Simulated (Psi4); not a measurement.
# CHBrCl− (SMILES Cl[CH-]Br): a first try and a second

Wanted: the charge distribution of CHBrCl−, CISD/DZVP (density fitting, opdm yes).

The calculation is run with Psi4 1.11.

### 1 The system as given

CHBrCl− has 4 atoms, charge -1, and is taken as a singlet. SMILES: `Cl[CH-]Br`. Geometry: relaxed at GFN2-xTB.

Bond lengths: Cl1–C2 1.837 Å, C2–Br3 2.025 Å, C2–H4 1.116 Å. Angles: Cl1–C2–Br3 107.2°, Cl1–C2–H4 101.3°, Br3–C2–H4 100.2°.

### 2 Try one

job.py reads:

```python
import psi4

psi4.set_memory('10 MB')
psi4.set_num_threads(1)
psi4.core.set_output_file('psi4.out', False)

mol = psi4.geometry("""
-1 1
Cl
C 1 1.836598
Br 2 2.025107 1 107.16192
H 2 1.116456 1 101.30328 3 -104.50245
units angstrom
""")

psi4.set_options({
    'reference': 'rhf',
    'scf_type': 'df',
    'opdm': True,
})

E, wfn = psi4.energy("cisd/DZVP", molecule=mol, return_wfn=True)
psi4.oeprop(wfn, "MAYER_INDICES", "ESP_AT_NUCLEI", "MBIS_CHARGES")
print(f'cisd/DZVP energy: {E:.10f} Eh')
for k, v in sorted(psi4.core.scalar_variables().items()):
    print(f'{k:45s} {v:18.10f}')
```

Started as:

```console
$ python job.py
```

stdout:

```text
psi4.driver.p4util.exceptions.ValidationError: set_memory(): Requested 9.54 MiB (10.0 MB); minimum 250 MiB (263 MB). Please, sir, I want some more.
```

Run time: 0.68 s. Hardware: 1 thread of Intel Xeon 6975P-C (Granite Rapids), shared host; peak memory 0.13 GiB.

### 3 Diagnosis

The program refused the input.

The telling line is `psi4.driver.p4util.exceptions.ValidationError: set_memory(): Requested 9.54 MiB`. The fault: too little memory is allowed.

### 4 Try two

run.py reads:

```python
import psi4

psi4.set_memory(1600000000)
psi4.set_num_threads(1)
psi4.set_output_file('output.dat', False)

mol = psi4.geometry("""
-1 1
Cl
C 1 1.836598
Br 2 2.025107 1 107.16192
H 2 1.116456 1 101.30328 3 -104.50245
""")

psi4.set_options({
    'reference': 'rhf',
    'scf_type': 'df',
    'opdm': True,
})

e, wfn = psi4.energy("cisd/DZVP", return_wfn=True)
psi4.oeprop(wfn, "MAYER_INDICES", "ESP_AT_NUCLEI", "MBIS_CHARGES")
print(f'total energy {e:.8f} hartree = {e * 27.211386:.5f} eV')
```

Started as:

```console
$ python run.py
```

output.dat:

```text
[...]
  Running in c1 symmetry.
[...]
  Nuclear repulsion =  199.698077961924042
[...]
  Multiplicity = 1
[...]
  Nalpha       = 30
  Nbeta        = 30
[...]
    Number of basis functions: 61
[...]
   @DF-RHF iter   1: -3069.59264776358623   -2.10325e+00   7.34276e-03 DIIS/ADIIS
[...]
   @DF-RHF iter  13: -3069.70277884967118   -5.91172e-12   6.07425e-09 DIIS
[...]
    Orbital Energies [Eh]
    ---------------------
    Doubly Occupied:
       1A   -489.886568     2A   -104.635221     3A    -65.021274
       4A    -58.411917     5A    -58.411069     6A    -58.411001
       7A    -11.091425     8A    -10.345000     9A     -9.668450
      10A     -7.824884    11A     -7.822338    12A     -7.822036
      13A     -7.283907    14A     -7.277840    15A     -7.277376
      16A     -3.006920    17A     -3.004405    18A     -3.004036
      19A     -2.997430    20A     -2.997424    21A     -0.916923
      22A     -0.806438    23A     -0.610002    24A     -0.363531
      25A     -0.314564    26A     -0.296567    27A     -0.240168
      28A     -0.215240    29A     -0.204378    30A     -0.112756
[...]
  @DF-RHF Final Energy: -3069.70277884967118
   => Energetics <=
    Nuclear Repulsion Energy =            199.6980779619240423
    One-Electron Energy =               -4678.2395382156864798
    Two-Electron Energy =                1408.8386814040907211
    Total Energy =                      -3069.7027788496716312
[...]
 Multipole Moments:
 ------------------------------------------------------------------------------------
     Multipole            Electronic (a.u.)      Nuclear  (a.u.)        Total (a.u.)
 ------------------------------------------------------------------------------------
 L = 1.  Multiply by 2.5417464519 to convert [e a0] to [Debye]
 Dipole X            :          0.5581403           -1.0643900           -0.5062497
 Dipole Y            :         -7.3557594            6.4664457           -0.8893137
 Dipole Z            :          4.5921441           -4.2646283            0.3275158
 Magnitude           :                                                    1.0744460
[...]
      * SCS-MP2 total energy:                -3070.080199620682
[...]
      * MP2 total energy:                    -3070.094796943391
[...]
      * CISD total energy:                   -3070.071459321213
[...]
```

On the terminal:

```text
total energy -3070.07145932 hartree = -83540.89953 eV
```

Run time: 8.1 s. Hardware: 1 thread of Intel Xeon 6975P-C (Granite Rapids), shared host; peak memory 0.29 GiB.

Atomic charges (e):

```tsv
atom	MBIS
Cl1	-0.298
C2	-0.490
Br3	-0.368
H4	+0.156
```

### 5 What came out

Level: CISD/DZVP (density fitting, opdm yes).

```
          quantity           value
      total energy  -3070.07146 Eh
correlation energy      -368.7 mEh
```
